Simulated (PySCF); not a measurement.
# C₅H₆BrFSi: runs on many settings, part 2 of 2

PySCF 2.14.0. Atoms count from 0. The steps go on from the part before.

## 5. NMR shieldings: PBE0/pcSseg-0

What the job is given:

```
{"job": {"kind": "nmr", "xc": "PBE0", "basis": "pcSseg-0", "pop": false}, "charge": 0, "multiplicity": 1}
F      2.860639     0.765014     0.216214
C      2.091590    -0.368576     0.223889
C      0.641166    -0.066602     0.023114
C      0.104745     1.154213    -0.103700
Si    -1.748998     0.972828    -0.334276
Br    -2.899148     1.806627     1.376401
C     -1.580475    -0.898808    -0.202544
C     -0.290299    -1.196443    -0.030748
H      2.468627    -1.016570    -0.578344
H      2.255021    -0.860256     1.191927
H      0.699103     2.050206    -0.077551
H     -2.346255     1.507134    -1.545988
H     -2.350643    -1.648241    -0.253624
H      0.094250    -2.200998     0.073065
```

Method: GIAO PBE0/pcSseg-0 NMR shielding, non-relativistic, gas phase.

Log:

```text
coarse grid: 59776 points
cycle   1  E = -3152.9398649661  dE = -6.005e-01  |g| = 5.450e-01  |ddm| = 4.319e+00
cycle   2  E = -3152.9061326749  dE =  3.373e-02  |g| = 7.089e-01  |ddm| = 1.571e+00
cycle   3  E = -3153.0037067774  dE = -9.757e-02  |g| = 1.079e-01  |ddm| = 8.466e-01
cycle   4  E = -3153.0061259487  dE = -2.419e-03  |g| = 5.257e-02  |ddm| = 2.289e-01
cycle   5  E = -3153.0068563941  dE = -7.304e-04  |g| = 1.149e-02  |ddm| = 7.616e-02
cycle   6  E = -3153.0068855969  dE = -2.920e-05  |g| = 1.827e-03  |ddm| = 1.361e-02
cycle   7  E = -3153.0068862344  dE = -6.375e-07  |g| = 6.389e-04  |ddm| = 2.962e-03
final grid: 124880 points
cycle   8  E = -3153.0069049916  dE =  1.504e-07  |g| = 1.012e-03  |ddm| = 2.424e-03
cycle   9  E = -3153.0069044003  dE =  5.913e-07  |g| = 1.782e-03  |ddm| = 3.348e-03
cycle  10  E = -3153.0069052716  dE = -8.713e-07  |g| = 1.118e-04  |ddm| = 2.089e-03
cycle  11  E = -3153.0069052751  dE = -3.502e-09  |g| = 1.031e-05  |ddm| = 2.128e-04
cycle  12  E = -3153.0069052751  dE = -2.865e-11  |g| = 2.217e-06  |ddm| = 2.092e-05
converged SCF energy = -3153.0069052751

GIAO shielding tensors (ppm)
atom      isotropic    diamagn.    paramagn.     s11        s22        s33       span
  0 F      449.036     469.251     -20.215    404.883    441.955    500.272     95.389
  1 C      104.217     239.295    -135.078     71.671     85.143    155.837     84.166
  2 C       28.816     268.845    -240.029    -85.754     38.772    133.431    219.185
  3 C       65.056     260.823    -195.766    -32.885     47.826    180.229    213.114
  4 Si     334.217     879.479    -545.262    256.347    357.133    389.170    132.823
  5 Br    2912.759    3117.388    -204.629   2686.470   2920.965   3130.841    444.370
  6 C       53.468     265.496    -212.027    -54.050     39.392    175.063    229.112
  7 C       40.767     259.413    -218.646    -78.731     49.409    151.622    230.353
  8 H       27.560      27.252       0.308     22.740     28.526     31.413      8.673
  9 H       27.529      27.153       0.376     23.051     28.379     31.156      8.105
 10 H       27.119      31.739      -4.620     24.851     26.658     29.849      4.998
 11 H       27.254      28.192      -0.938     22.806     24.912     34.044     11.238
 12 H       27.022      31.503      -4.481     25.815     26.693     28.559      2.744
 13 H       26.633      30.869      -4.236     25.273     25.625     29.002      3.729
```

It took 12 s on 1 thread of Arm Neoverse V1, shared host; peak memory 0.69 GiB.

In short: δ C2 167.0, C7 155.1, C6 142.4, C3 130.8, H13 6.66, H12 6.27 ppm.

## 6. Nuclear shieldings: BLYP/3-21G

Settings changed since step 5:

```diff
@@ -1,2 +1,2 @@
-{"job": {"kind": "nmr", "xc": "PBE0", "basis": "pcSseg-0", "pop": false}, "charge": 0, "multiplicity": 1}
+{"job": {"kind": "nmr", "xc": "BLYP", "basis": "3-21G", "pop": false}, "charge": 0, "multiplicity": 1}
 F      2.860639     0.765014     0.216214
```

Level: GIAO BLYP/3-21G NMR shielding, non-relativistic, gas phase.

Log:

```text
coarse grid: 59776 points
cycle   1  E = -3141.8718273594  dE = -1.929e+00  |g| = 6.912e-01  |ddm| = 3.963e+00
cycle   2  E = -3141.6834505345  dE =  1.884e-01  |g| = 1.156e+00  |ddm| = 2.335e+00
cycle   3  E = -3141.9669184858  dE = -2.835e-01  |g| = 2.545e-01  |ddm| = 1.575e+00
cycle   4  E = -3141.9835632054  dE = -1.664e-02  |g| = 6.818e-02  |ddm| = 3.827e-01
cycle   5  E = -3141.9847709467  dE = -1.208e-03  |g| = 3.071e-02  |ddm| = 1.091e-01
cycle   6  E = -3141.9849781971  dE = -2.073e-04  |g| = 7.230e-03  |ddm| = 3.867e-02
cycle   7  E = -3141.9849885683  dE = -1.037e-05  |g| = 5.268e-03  |ddm| = 1.478e-02
cycle   8  E = -3141.9849966333  dE = -8.065e-06  |g| = 5.667e-04  |ddm| = 6.048e-03
final grid: 124880 points
cycle   9  E = -3141.9849277595  dE =  8.356e-08  |g| = 9.576e-04  |ddm| = 2.515e-03
cycle  10  E = -3141.9849269368  dE =  8.227e-07  |g| = 2.015e-03  |ddm| = 3.694e-03
cycle  11  E = -3141.9849279313  dE = -9.945e-07  |g| = 4.308e-04  |ddm| = 2.569e-03
cycle  12  E = -3141.9849279858  dE = -5.451e-08  |g| = 4.802e-05  |ddm| = 5.616e-04
cycle  13  E = -3141.9849279864  dE = -6.680e-10  |g| = 1.203e-05  |ddm| = 7.651e-05
converged SCF energy = -3141.9849279864

GIAO shielding tensors (ppm)
atom      isotropic    diamagn.    paramagn.     s11        s22        s33       span
  0 F      424.122     466.072     -41.950    389.506    420.926    461.934     72.428
  1 C      123.394     241.693    -118.299     95.514    106.910    167.759     72.245
  2 C       63.234     248.937    -185.704    -22.898     70.951    141.648    164.546
  3 C       98.214     256.579    -158.365     24.509     84.309    185.824    161.315
  4 Si     416.590     879.874    -463.284    331.688    444.828    473.254    141.566
  5 Br    2850.963    3114.144    -263.181   2721.882   2795.970   3035.037    313.155
  6 C       88.371     258.695    -170.324      8.346     76.910    179.857    171.511
  7 C       77.577     252.537    -174.959    -11.866     84.730    159.869    171.734
  8 H       27.579      28.386      -0.807     22.994     28.405     31.337      8.342
  9 H       27.541      28.292      -0.751     23.216     28.263     31.145      7.929
 10 H       27.672      31.962      -4.289     25.408     27.314     30.295      4.887
 11 H       27.856      29.024      -1.168     23.538     25.617     34.413     10.874
 12 H       27.551      31.439      -3.887     26.253     27.549     28.853      2.601
 13 H       26.849      31.578      -4.729     25.422     25.893     29.231      3.809
```

It took 14 s on 1 thread of Arm Neoverse V1, shared host; peak memory 0.59 GiB.

This run: δ C2 138.6, C7 124.2, C6 113.4, C3 103.6, H13 6.42, H9 5.73 ppm.

## 7. Comparing the runs: NMR shifts

Shifts (ppm) of some atoms, chosen among heavy atoms and hydrogens apart, with basis size and wall time:

```csv
run,C2,C7,C6,H10,H11,F0,Si4,functions,time
mPW1PW91/6-31G*,152.6,137.2,125.9,5.73,5.72,-239.4,19.2,146,33 s
PBE0/pcSseg-0,167.0,155.1,142.4,6.17,6.04,-277.3,11.5,104,12 s
BLYP/3-21G,138.6,124.2,113.4,5.60,5.42,-268.9,55.2,101,14 s
```

## 8. Results

What follows sums up all 2 parts.

```
                                  quantity                                            value
  13C shifts against TMS (mPW1PW91/6-31G*)             152.6, 137.2, 125.9, 114.6, 81.8 ppm
   1H shifts against TMS (mPW1PW91/6-31G*)           6.63, 5.87, 5.73, 5.72, 5.37, 5.35 ppm
19F shifts against CFCl3 (mPW1PW91/6-31G*)                                       -239.4 ppm
 29Si shifts against TMS (mPW1PW91/6-31G*)                                         19.2 ppm
        shieldings of Br (mPW1PW91/6-31G*)                                   Br5 2825.2 ppm
     surface potential, least and greatest                               -0.81 V and 1.29 V
                 range of the shift of Si4                                 11.5 to 55.2 ppm
             property runs in this session  5, of which 1 failed and 1 gave unsound results
```

In words: Single values in the summary come from the first run of each kind that ended normally (mPW1PW91/6-31G*), which need not be the best level. At mPW1PW91/6-31G*: The widest tensor belongs to Br5: span 321 ppm, with a paramagnetic part of -298 ppm. At mPW1PW91/6-31G*, counted by nearest atom on the grid, the HOMO lies on C3 31 %; C6 24 %, the LUMO on C3, C6, C7 about 17 % each; C2 15 %. Among the atoms with a shift in every run: Across the 3 runs the shift of Si4 moves most, between 11.5 (PBE0/pcSseg-0) and 55.2 ppm (BLYP/3-21G). Spin-orbit coupling is left out, which matters for shieldings and couplings at and beside the heavy atoms.
